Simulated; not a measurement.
CH₅ClGeO₂, SMILES [CH3][Ge]([OH])([OH])[Cl]: vertical spin-state energies, run with the program's Python interface.

`spin_ch5clgeo2.py`
```python
# -*- coding: utf-8 -*-
"""Vertical spin-state energies of CH5ClGeO2."""

import dft as az


def main():
    geometry_ang = [
        ("C", (-0.9698, -0.7668, -0.3677)),
        ("Ge", (0.4701, 0.3826, 0.1936)),
        ("O", (1.2836, -0.4074, 1.5442)),
        ("O", (1.6891, 0.6116, -1.1697)),
        ("Cl", (-0.2656, 2.311, 0.812)),
        ("H", (-1.7254, -0.8392, 0.4635)),
        ("H", (-0.6124, -1.71, -0.7011)),
        ("H", (-1.5014, -0.2115, -1.2318)),
        ("H", (0.6316, -0.4695, 2.3074)),
        ("H", (1.0833, 1.048, -1.8474)),
    ]
    geometry = az.Crystal.molecule()
    for symbol, xyz in geometry_ang:
        geometry = geometry.atom(symbol, xyz)

    model = (
        geometry.calculation()
        .basis(gaussian="cc-pVDZ")
        .correlation("MP2")
    )
    found = {}
    for unpaired in [0, 2]:
        rep = model.spin("collinear", total=unpaired).run().report
        s = unpaired / 2
        found[unpaired] = rep["free_energy_ev"]
        print(f"2S+1 = {unpaired + 1}: E = {found[unpaired]:.5f} eV, <S^2> = {abs(rep['mean_field']['state']['spin_squared']):.3f} (pure state {s * (s + 1):.2f})")
    lowest = min(found, key=found.get)
    for unpaired, e in found.items():
        print(f"multiplicity {unpaired + 1}: {(e - found[lowest]):.3f} eV above the lowest")


if __name__ == "__main__":
    main()
```

Which spin state is lowest at this geometry, and how far above lie the others?

In order: multiplicity 1 (+0.00 eV) and multiplicity 3 (+7.09 eV), all at the one geometry.

The run itself:

`python spin_ch5clgeo2.py` gives:
```text
2S+1 = 1: E = -74184.21219 eV, <S^2> = 0.000 (pure state 0.00)
2S+1 = 3: E = -74177.12136 eV, <S^2> = 2.009 (pure state 2.00)
multiplicity 1: 0.000 eV above the lowest
multiplicity 3: 7.091 eV above the lowest
```

What to keep in mind:
- These settings explore the input space; basis and method may be short of convergence.
- The geometry is a force-field or estimated start, not a minimum of this method, and the basis set is short of its limit. All parts are taken at fixed geometry, without zero-point energy.
- S² is that of the Hartree-Fock reference.
- Wall time of the script: 73 s on 1 thread of Arm Neoverse V2, with other jobs on the host, peak memory 0.54 GiB.

(A comment or docstring line of the script was reworded after the run, the code is as it ran; lines on the test bed's own set-up are left out of the output.)
